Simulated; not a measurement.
# Sc3NbO2: one candidate of a structure search, part 4 of 4

The task: take a trial cell of Sc3NbO2 to zero force and stress.

DFT PBE, scalar-relativistic, plane waves, PAW. The steps go on from the part before.

## (6) Relaxing again on a mesh for the new cell

Contents of input.yaml:

```yaml
crystal:
  lattice:
    - [5.2866247357, 0.0, 0.0]
    - [-2.6433123678, 4.5783513214, 0.0]
    - [0.0, 0.0, 4.3543252192]
  atoms:
    - { symbol: Sc, position: [0.3333333333, 0.6666666667, 0.0] }
    - { symbol: Sc, position: [0.6666666667, 0.3333333333, 0.0] }
    - { symbol: Sc, position: [0.0, 0.0, 0.0] }
    - { symbol: Nb, position: [0.0, 0.0, 0.5] }
    - { symbol: O, position: [0.3333333333, 0.6666666667, 0.5] }
    - { symbol: O, position: [0.6666666667, 0.3333333333, 0.5] }
basis:
  ecutwfc: 420
kpoints:
  mp_grid: { grid: [12, 12, 10] }
hamiltonian:
  xc: pbe
scf:
  occupations: { method: gaussian, width: 0.1 }
output:
  forces: true
  stress: true
  eigenvalues: true
relax:
  adjacent_minimum: "off"
  f_tol: 0.01
  max_steps: 80
  cell: { stress_tol: 0.05 }
```

The run is started by

```bash
dft run input.yaml --threads 1 --pin off --max-ram 2560MiB --backend cpu --events-out ev --progress --plain --runs-dir out
```

Log:

```text
Warning: RAYON_NUM_THREADS=1 ignored (pool sized by the plan → 1); use --threads N
Engine: dft, x86_64-unknown-linux-gnu
Pseudopotentials: kind: paw
Pseudopotential: Sc, paw, valence charge 11, recommended cutoff 420 eV (normal), Sc.paw
Pseudopotential: Nb, paw, valence charge 13, recommended cutoff 420 eV (normal), Nb.paw
Pseudopotential: O, paw, valence charge 6, recommended cutoff 420 eV (normal), O.paw
Functional definition: PBE
  parameter kappa = 0.804
  parameter beta = 0.06672455060314922
  exchange = pbe_x(kappa = kappa, mu = beta*pi^2/3)
  correlation = pbe_c(beta = beta)
Crystal: 6 atoms, lattice volume = 105.392 Å³
Basis set: ecut = 420 eV, 2049 PW (Γ), exchange–correlation on 72×72×60 points (8 copies of the dense FFT grid, shifted against one another)
Bands: 35, of which v1, the nominal top of the filled ones, is band 29 counted from 1 (28 counted from 0)
Symmetry: 24 space group operations
Space group: P6/mmm (ITA 191), of the structure as read, at distance tolerance 4.7e-5 Å
k-points: 114 of 1440
Non-local potential: Sc, projectors of the file, l = 0: 3, l = 1: 2, l = 2: 3, l = 3: 1
Non-local potential: Nb, projectors of the file, l = 0: 3, l = 1: 2, l = 2: 2, l = 3: 1
Non-local potential: O, projectors of the file, l = 0: 2, l = 1: 2, l = 2: 1
PAW form: soft (Blöchl's): semilocal exchange-correlation on the pseudo side does not see the compensation charge
PAW one-centre angular grid: Sc, 590 points (default); XC on 64 Gauss nodes
PAW one-centre angular grid: Nb, 590 points (default); XC on 64 Gauss nodes
PAW one-centre angular grid: O, 110 points (default); XC on 64 Gauss nodes
Initial density: superposition of atomic densities (neutral atoms: chi_scale 0, normalization atom), corrected by the library's trained network
Initial wavefunctions: pseudopotential atomic-orbital guess
Functional: x = pbe(κ = 0.804, μ = 0.2195149727645171), c = pbe(β = 0.06672455060314922)
SCF iter   1: F=—  HF=-12091.708886 eV  |F-HF|=—  |Δ(HF+E_count)|=         —  Δρ=2.27e-2  dr2=1.42e0  ethr=1.77e-3  ⟨swp⟩=5.3  Hψ=14219  notcnv=0
preconditioner: auto → Kerker (q_TF=auto, 2.470 Å⁻¹)  [metal: Δε(μ)=0.008 eV  Ē_g=5.915 eV  σ=0.100 eV  W_gap=0.04  n_scr=26 (ndim 8)  ℏωp=18.4 eV  f_vac=0.000  D(μ)=2.11/eV (n_scr^D=8)]
SCF iter   2: F=—  HF=-12091.539094 eV  |F-HF|=—  |Δ(HF+E_count)|=   1.70e-1  Δρ=1.27e-2  dr2=4.51e-1  ethr=1.77e-3  ⟨swp⟩=2.0  Hψ=5367  notcnv=0  defer=93
SCF iter   3: F=—  HF=-12091.463840 eV  |F-HF|=—  |Δ(HF+E_count)|=   7.53e-2  Δρ=3.17e-3  dr2=1.83e-2  ethr=7.78e-4  ⟨swp⟩=2.1  Hψ=5134  notcnv=0  defer=122
SCF iter   4: F=—  HF=-12091.462202 eV  |F-HF|=—  |Δ(HF+E_count)|=   1.64e-3  Δρ=1.12e-3  dr2=2.23e-3  ethr=3.15e-5  ⟨swp⟩=2.1  Hψ=5641  notcnv=0  defer=90
SCF iter   5: F=—  HF=-12091.461986 eV  |F-HF|=—  |Δ(HF+E_count)|=   2.16e-4  Δρ=4.18e-4  dr2=4.74e-4  ethr=3.85e-6  ⟨swp⟩=1.7  Hψ=5406  notcnv=0  defer=90
SCF iter   6: F=—  HF=-12091.461915 eV  |F-HF|=—  |Δ(HF+E_count)|=   7.09e-5  Δρ=1.33e-4  dr2=3.50e-5  ethr=8.17e-7  ⟨swp⟩=2.1  Hψ=5007  notcnv=0  defer=90
SCF iter   7: F=—  HF=-12091.461925 eV  |F-HF|=—  |Δ(HF+E_count)|=   1.00e-5  Δρ=4.65e-5  dr2=3.37e-6  ethr=6.03e-8  ⟨swp⟩=2.0  Hψ=5980  notcnv=0  defer=90
SCF iter   8: F=—  HF=-12091.461925 eV  |F-HF|=—  |Δ(HF+E_count)|=   1.19e-7  Δρ=1.69e-5  dr2=4.20e-7  ethr=5.81e-9  ⟨swp⟩=2.0  Hψ=5049  notcnv=0  defer=90
SCF iter   9: F=-12091.461925 eV  HF=-12091.461925 eV  |F-HF|=1.09e-8  |Δ(HF+E_count)|=   3.88e-8  Δρ=4.00e-6  dr2=1.86e-8  ethr=1.72e-10  ⟨swp⟩=8.4  Hψ=13808  notcnv=0
SCF 1 converged in 9 iterations: F = -12091.461925 eV  dr2 = 1.86e-8
relax step   1: F+E_penalty+E_count = -12091.46192523 eV  Δ(F+E_penalty+E_count) = +0.000e0 eV  max|allowed force component| = 1.503e-17 eV/Å  Δτ_max = 0.0000 Å  P = -0.983 GPa  Ω = 105.392 Å³  (9 SCF iters, dr2 threshold 1.00e-7 eV, accepted)
Crystal: 6 atoms, lattice volume = 104.701 Å³
Basis set: ecut = 420 eV, 2037 PW (Γ), exchange–correlation on 72×72×60 points (8 copies of the dense FFT grid, shifted against one another)
Initial density: handed on by an earlier stage of this run
Initial wavefunctions: those handed on with the density
iter 1 solved again at ethr=1.09e-5 eV; its pass at ethr=3.10e-3 eV (dr2=6.29e-3 eV) is discarded
SCF iter   1: F=—  HF=-12091.470388 eV  |F-HF|=—  |Δ(HF+E_count)|=         —  Δρ=1.50e-3  dr2=6.48e-3  ethr=1.09e-5  ⟨swp⟩=2.2  Hψ=18891  notcnv=0
preconditioner: auto → Kerker (q_TF=auto, 2.473 Å⁻¹)  [metal: Δε(μ)=0.006 eV  Ē_g=5.858 eV  σ=0.100 eV  W_gap=0.04  n_scr=26 (ndim 8)  ℏωp=18.5 eV  f_vac=0.000  D(μ)=3.15/eV (n_scr^D=20)]
SCF iter   2: F=—  HF=-12091.469657 eV  |F-HF|=—  |Δ(HF+E_count)|=   7.31e-4  Δρ=6.39e-4  dr2=1.43e-3  ethr=1.09e-5  ⟨swp⟩=1.9  Hψ=4484  notcnv=0
SCF iter   3: F=—  HF=-12091.469444 eV  |F-HF|=—  |Δ(HF+E_count)|=   2.13e-4  Δρ=2.49e-4  dr2=1.84e-4  ethr=2.47e-6  ⟨swp⟩=1.9  Hψ=4215  notcnv=0
SCF iter   4: F=—  HF=-12091.469431 eV  |F-HF|=—  |Δ(HF+E_count)|=   1.31e-5  Δρ=9.39e-5  dr2=1.98e-5  ethr=3.17e-7  ⟨swp⟩=2.0  Hψ=4577  notcnv=0
SCF iter   5: F=—  HF=-12091.469428 eV  |F-HF|=—  |Δ(HF+E_count)|=   3.55e-6  Δρ=3.26e-5  dr2=1.46e-6  ethr=3.42e-8  ⟨swp⟩=2.1  Hψ=5133  notcnv=0
SCF iter   6: F=-12091.469427 eV  HF=-12091.469427 eV  |F-HF|=7.65e-8  |Δ(HF+E_count)|=   6.78e-8  Δρ=1.09e-5  dr2=1.32e-7  ethr=1.03e-9  ⟨swp⟩=5.6  Hψ=15245  notcnv=0
SCF 2 converged in 6 iterations: F = -12091.469427 eV  dr2 = 1.32e-7
relax step   2: F+E_penalty+E_count = -12091.46942739 eV  Δ(F+E_penalty+E_count) = -7.502e-3 eV  max|allowed force component| = 3.701e-17 eV/Å  Δτ_max = 0.0000 Å  P = -0.215 GPa  Ω = 104.701 Å³  energy of the carried Pulay correction = +1.110e-3 eV  (6 SCF iters, dr2 threshold 6.00e-7 eV, accepted)
Crystal: 6 atoms, lattice volume = 105.258 Å³
iter 1 solved again at ethr=5.49e-5 eV; its pass at ethr=3.10e-3 eV (dr2=3.19e-2 eV) is discarded
SCF iter   1: F=—  HF=-12091.474398 eV  |F-HF|=—  |Δ(HF+E_count)|=         —  Δρ=3.55e-3  dr2=3.22e-2  ethr=5.49e-5  ⟨swp⟩=1.0  Hψ=19278  notcnv=0
preconditioner: auto → Kerker (q_TF=auto, 2.470 Å⁻¹)  [metal: Δε(μ)=0.010 eV  Ē_g=5.893 eV  σ=0.100 eV  W_gap=0.06  n_scr=26 (ndim 8)  ℏωp=18.5 eV  f_vac=0.000  D(μ)=2.97/eV (n_scr^D=20)]
SCF iter   2: F=—  HF=-12091.471242 eV  |F-HF|=—  |Δ(HF+E_count)|=   3.16e-3  Δρ=1.13e-3  dr2=4.33e-3  ethr=5.49e-5  ⟨swp⟩=1.3  Hψ=4046  notcnv=0
SCF iter   3: F=—  HF=-12091.470608 eV  |F-HF|=—  |Δ(HF+E_count)|=   6.34e-4  Δρ=3.74e-4  dr2=4.47e-4  ethr=7.47e-6  ⟨swp⟩=1.3  Hψ=4050  notcnv=0
SCF iter   4: F=—  HF=-12091.470568 eV  |F-HF|=—  |Δ(HF+E_count)|=   3.98e-5  Δρ=1.55e-4  dr2=3.90e-5  ethr=7.70e-7  ⟨swp⟩=2.0  Hψ=4752  notcnv=0
SCF iter   5: F=—  HF=-12091.470559 eV  |F-HF|=—  |Δ(HF+E_count)|=   8.92e-6  Δρ=6.54e-5  dr2=9.41e-6  ethr=6.72e-8  ⟨swp⟩=2.1  Hψ=5396  notcnv=0
SCF iter   6: F=—  HF=-12091.470557 eV  |F-HF|=—  |Δ(HF+E_count)|=   1.72e-6  Δρ=2.34e-5  dr2=9.69e-7  ethr=1.62e-8  ⟨swp⟩=2.0  Hψ=5048  notcnv=0
SCF iter   7: F=-12091.470557 eV  HF=-12091.470557 eV  |F-HF|=2.47e-10  |Δ(HF+E_count)|=   2.57e-8  Δρ=4.75e-6  dr2=2.25e-8  ethr=1.03e-9  ⟨swp⟩=4.9  Hψ=13490  notcnv=0
SCF 3 converged in 7 iterations: F = -12091.470557 eV  dr2 = 2.25e-8
relax step   3: F+E_penalty+E_count = -12091.47055748 eV  Δ(F+E_penalty+E_count) = -1.130e-3 eV  max|allowed force component| = 1.349e-17 eV/Å  Δτ_max = 0.0000 Å  P = -0.019 GPa  Ω = 105.258 Å³  energy of the carried Pulay correction = +2.610e-4 eV  (7 SCF iters, dr2 threshold 6.00e-7 eV, accepted)
Crystal: 6 atoms, lattice volume = 105.069 Å³
iter 1 solved again at ethr=2.73e-6 eV; its pass at ethr=3.10e-3 eV (dr2=1.58e-3 eV) is discarded
SCF iter   1: F=—  HF=-12091.471127 eV  |F-HF|=—  |Δ(HF+E_count)|=         —  Δρ=7.99e-4  dr2=1.55e-3  ethr=2.73e-6  ⟨swp⟩=2.3  Hψ=18578  notcnv=0
preconditioner: auto → Kerker (q_TF=auto, 2.471 Å⁻¹)  [metal: Δε(μ)=0.052 eV  Ē_g=5.861 eV  σ=0.100 eV  W_gap=0.28  n_scr=26 (ndim 8)  ℏωp=18.5 eV  f_vac=0.000  D(μ)=2.54/eV (n_scr^D=20)]
SCF iter   2: F=—  HF=-12091.470964 eV  |F-HF|=—  |Δ(HF+E_count)|=   1.63e-4  Δρ=2.39e-4  dr2=1.90e-4  ethr=2.68e-6  ⟨swp⟩=1.9  Hψ=4546  notcnv=0
SCF iter   3: F=—  HF=-12091.470930 eV  |F-HF|=—  |Δ(HF+E_count)|=   3.40e-5  Δρ=8.45e-5  dr2=2.55e-5  ethr=3.28e-7  ⟨swp⟩=1.8  Hψ=4269  notcnv=0
SCF iter   4: F=—  HF=-12091.470958 eV  |F-HF|=—  |Δ(HF+E_count)|=   2.77e-5  Δρ=4.06e-5  dr2=3.19e-6  ethr=4.40e-8  ⟨swp⟩=2.0  Hψ=6060  notcnv=0
SCF iter   5: F=—  HF=-12091.470957 eV  |F-HF|=—  |Δ(HF+E_count)|=   7.78e-7  Δρ=1.69e-5  dr2=4.84e-7  ethr=5.49e-9  ⟨swp⟩=2.1  Hψ=5305  notcnv=0
SCF iter   6: F=-12091.470957 eV  HF=-12091.470957 eV  |F-HF|=4.93e-9  |Δ(HF+E_count)|=   4.05e-8  Δρ=6.03e-6  dr2=3.26e-8  ethr=8.58e-11  ⟨swp⟩=3.1  Hψ=15257  notcnv=0
SCF 4 converged in 6 iterations: F = -12091.470957 eV  dr2 = 3.26e-8
relax step   4: F+E_penalty+E_count = -12091.47095672 eV  Δ(F+E_penalty+E_count) = -3.992e-4 eV  max|allowed force component| = 1.850e-17 eV/Å  Δτ_max = 0.0000 Å  P = +0.004 GPa  Ω = 105.069 Å³  energy of the carried Pulay correction = +5.535e-4 eV  (6 SCF iters, dr2 threshold 4.97e-8 eV, accepted)
Initial wavefunctions: pseudopotential atomic-orbital guess (no wavefunctions were taken with the density)
iter 1 solved again at ethr=2.46e-7 eV; its pass at ethr=3.10e-3 eV (dr2=1.43e-4 eV) is discarded
SCF iter   1: F=—  HF=-12091.470452 eV  |F-HF|=—  |Δ(HF+E_count)|=         —  Δρ=5.25e-5  dr2=3.89e-7  ethr=2.46e-7  ⟨swp⟩=3.1  Hψ=24487  notcnv=0
preconditioner: auto → Kerker (q_TF=auto, 2.471 Å⁻¹)  [metal: Δε(μ)=0.046 eV  Ē_g=5.867 eV  σ=0.100 eV  W_gap=0.25  n_scr=26 (ndim 8)  ℏωp=18.5 eV  f_vac=0.000  D(μ)=2.61/eV (n_scr^D=20)]
SCF iter   2: F=—  HF=-12091.470485 eV  |F-HF|=—  |Δ(HF+E_count)|=   3.27e-5  Δρ=2.70e-5  dr2=9.30e-8  ethr=6.71e-10  ⟨swp⟩=2.8  Hψ=7457  notcnv=0
SCF iter   3: F=—  HF=-12091.470486 eV  |F-HF|=—  |Δ(HF+E_count)|=   1.34e-6  Δρ=8.64e-6  dr2=1.11e-8  ethr=1.60e-10  ⟨swp⟩=2.0  Hψ=5217  notcnv=0
SCF iter   4: F=—  HF=-12091.470486 eV  |F-HF|=—  |Δ(HF+E_count)|=   1.33e-7  Δρ=8.10e-7  dr2=7.78e-10  ethr=1.92e-11  ⟨swp⟩=2.0  Hψ=5647  notcnv=0
SCF iter   5: F=—  HF=-12091.470486 eV  |F-HF|=—  |Δ(HF+E_count)|=  3.38e-10  Δρ=4.14e-7  dr2=2.27e-10  ethr=1.34e-12  ⟨swp⟩=2.0  Hψ=4611  notcnv=0
SCF iter   6: F=-12091.470486 eV  HF=-12091.470486 eV  |F-HF|=1.46e-11  |Δ(HF+E_count)|=  9.46e-11  Δρ=8.77e-8  dr2=2.22e-11  ethr=1.00e-12  ⟨swp⟩=3.1  Hψ=12982  notcnv=0
SCF 5 converged in 6 iterations: F = -12091.470486 eV  dr2 = 2.22e-11
relax step   5: F+E_penalty+E_count = -12091.47048645 eV  Δ(F+E_penalty+E_count) = +4.703e-4 eV  max|allowed force component| = 1.079e-17 eV/Å  Δτ_max = 0.0000 Å  P = -0.003 GPa  Ω = 105.069 Å³  stress off target by 2.69e-2 GPa  SCF on the basis re-selected at this cell (its energy is not comparable with the rows above)  (6 SCF iters)
basis re-selected at this cell: Δ(F+E_penalty+E_count) = +4.703e-4 eV, ΔP = -0.007 GPa vs the last step (what re-selecting the basis moved, of the pressure what is left beyond the Pulay correction that the steps carried, after the strain that the cell walked since its last selection, with what the two solves' SCF thresholds leave and, on support functions, any second-order correction that the steps lacked; it is no measure of the basis error at this ecutwfc). This SCF's stress stands 2.69e-2 GPa from its target on what of the cell is left free (relax.cell.stress_tol is 5.00e-2 GPa) and its largest allowed force component is 1.08e-17 eV/Å (relax.f_tol is 1.00e-2 eV/Å): within both
SCF converged after 6 iterations
Free energy (F): -12091.470486 eV
Harris-Foulkes:  -12091.470486 eV  (|F-HF|=1.46e-11)
Internal energy: -12091.457435 eV  (E = F + TS)
E sigma→0 (E₀):  -12091.463961 eV
Entropy (-TS):   -0.013052 eV (-2.175 meV/atom)
Fermi energy:    10.452214 eV
--- Per-component energies (eV) ---
  E_band       = -612.287172
  E_kinetic    = 1531.115475
  E_local      = -4118.952109  (includes V_loc(G=0)·N_el)
  E_nonlocal   = 475.132564
  E_hartree    = 1409.560131
  E_xc         = -635.167657
  E_vxc        = -787.605662  (∫ρ·V_xc dr)
  E_paw        = -6258.645931  (= ΣΔE_a)
  E_vpaw       = -531.102336  (= ΣTr[D̂ρ^β])
  E_aug_tail   = 0.004710  (compensation charges beyond the density's cutoff)
  E_ewald      = -4494.504619
  E_smearing   = -0.013052  (= −TS)
  E_closure    = -0.000000  (closes the sum)
  Σ components = -12091.470486   (vs F -12091.470486, Δ=0.00e0)
--- Forces (eV/Å), atoms counted from 1 ---
  atom   1  Sc    -0.00000000    -0.00000000     0.00000000
  atom   2  Sc    -0.00000000     0.00000000     0.00000000
  atom   3  Sc    -0.00000000    -0.00000000     0.00000000
  atom   4  Nb     0.00000000     0.00000000     0.00000000
  atom   5  O      0.00000000    -0.00000000     0.00000000
  atom   6  O     -0.00000000     0.00000000     0.00000000
  max |Σ_I F_I| component: 6.94e-18 eV/Å
--- Stress (GPa, compression-positive) ---
        0.008882       0.000000       0.000000
        0.000000       0.008882       0.000000
        0.000000       0.000000      -0.026933
  P = ⅓ Tr σ = -0.0031 GPa (-0.031 kbar)
--- Band table (eV; the first three rows and the last of 114) ---
  k-point 0: bands = ["-45.0408", "-38.9926", "-38.9262", "-37.5875", "-22.4770", "-21.1648", "-21.1648", "-17.8153", "-17.8153", "-17.5871", "-17.5871", "-17.4941", "-17.4317", "-16.2609", "-16.2609", "-15.1269", "-7.1942", "-6.7745", "6.5629", "6.5629", "6.8099", "7.3336", "7.8181", "7.8181", "7.9365", "8.0099", "8.0099", "8.2863", "10.9915", "10.9915", "11.0650", "11.0650", "11.8412", "11.8412", "11.9023"]
  k-point 1: bands = ["-45.0377", "-38.9925", "-38.9261", "-37.6021", "-22.3732", "-21.1617", "-21.1617", "-17.8151", "-17.8151", "-17.5873", "-17.5873", "-17.5018", "-17.4384", "-16.2678", "-16.2678", "-15.2836", "-7.1548", "-6.7380", "6.5382", "6.5382", "6.7174", "7.3116", "7.7549", "7.8663", "7.8663", "8.0444", "8.0444", "8.5661", "10.9786", "10.9786", "11.0761", "11.0761", "11.7500", "11.7500", "12.1092"]
  k-point 2: bands = ["-45.0293", "-38.9923", "-38.9259", "-37.6399", "-22.0820", "-21.1536", "-21.1536", "-17.8146", "-17.8146", "-17.5879", "-17.5879", "-17.5218", "-17.4559", "-16.2860", "-16.2860", "-15.7094", "-7.0503", "-6.6410", "6.3840", "6.4753", "6.4753", "7.3176", "7.3816", "7.8563", "7.8563", "8.2932", "8.2932", "9.3617", "10.9808", "10.9808", "11.1252", "11.1252", "11.7048", "11.7048", "12.1109"]
  k-point 113: bands = ["-45.0073", "-38.9579", "-38.9579", "-37.7398", "-21.1334", "-21.1334", "-21.0938", "-17.8454", "-17.7080", "-17.7080", "-17.5363", "-17.5363", "-17.5274", "-17.0282", "-16.3419", "-16.3419", "-6.5690", "-6.5690", "5.8858", "5.9477", "5.9477", "7.0441", "7.0441", "8.2793", "9.0271", "9.0271", "9.2583", "10.2582", "10.2582", "10.7608", "10.7608", "11.5454", "11.8750", "11.8750", "12.3293"]
--- Relaxed structure (4 steps of the walk, 4 accepted, 1 SCFs on fresh bases) ---
  F+E_penalty+E_count = -12091.47048645 eV   max|allowed force component| = 1.079e-17 eV/Å   (the final SCF, on the basis selected at the relaxed cell)
  cell:  # Å, volume = 105.0686 Å³
    - [5.302198717470453, -2.8952699772398946e-11, 0.0]
    - [-2.6510993587101526, 4.591838785257158, 0.0]
    - [0.0, 0.0, 4.315490408433295]
  atoms:
    - { symbol: Sc, position: [0.33333333333333326, 0.6666666666666666, 0.0] }
    - { symbol: Sc, position: [0.6666666666666665, 0.33333333333333337, 0.0] }
    - { symbol: Sc, position: [7.649332380781837e-35, 8.822178103602057e-35, 0.0] }
    - { symbol: Nb, position: [-8.713265766129689e-35, -2.0448757194217214e-35, 0.5] }
    - { symbol: O, position: [0.33333333333333326, 0.6666666666666666, 0.5] }
    - { symbol: O, position: [0.6666666666666665, 0.33333333333333337, 0.5] }
```

Wall time 2.2 min (1 thread of Intel Xeon at 2.70GHz, shared host); peak memory 0.64 GiB.

Step by step:

```
step  E - E(step 1) (eV/cell)  largest force component (eV/Å)  pressure (GPa)  volume (Å³)
   1                   0.0000                          0.0000           -0.98       105.39
   2                  -0.0075                          0.0000           -0.21       104.70
   3                  -0.0086                          0.0000           -0.02       105.26
   4                  -0.0090                          0.0000            0.00       105.07
   5                  -0.0086                          0.0000            0.00       105.07
```

Step 1 is the start. Step 5 repeats the geometry before it on a plane-wave basis chosen anew for that cell, so its energy need not be comparable with the rows above.

|  | before | after | change |
| --- | --- | --- | --- |
| a (Å) | 5.287 | 5.302 | +0.3 % |
| b (Å) | 5.287 | 5.302 | +0.3 % |
| c (Å) | 4.354 | 4.315 | -0.9 % |
| volume (Å³/atom) | 17.57 | 17.51 | -0.3 % |
| shortest distance (Å) | 2.177 | 2.158 | -0.9 % |
| space group (0.01 Å) | P6/mmm | P6/mmm | same |

The run keeps the 24 symmetry operations of the start, so it could not have lowered the symmetry.

## (7) What came out

This closing draws on all 4 parts. Changes of volume or cell count from the first structure of part 1.

```
                                                              quantity                                                                       value
                                symmetry at the end (tolerance 0.05 Å)                                                space group P6/mmm (No. 191)
                                                     conventional cell  a = 5.302 Å, b = 5.302 Å, c = 4.315 Å, α = 90.00°, β = 90.00°, γ = 120.00°
                                                                volume                                                               17.51 Å³/atom
energy over the elements (uncorrected; H, N, O, F and Cl as molecules)                                                               -0.30 eV/atom
                                                       gap on the mesh                                                                none (metal)
```

What this shows: The space group P6/mmm (No. 191) is kept, and the volume per atom grows by 20.7 % from the first guess. It lies below the elements, which doesn't yet make it stable: competing phases were not computed in this session. No finished test with a distortion of lower symmetry is shown, so the end may be a saddle point. Some metallic runs here have no spin polarisation while others do, so their energies compare only roughly. Other magnetic orders were not searched.
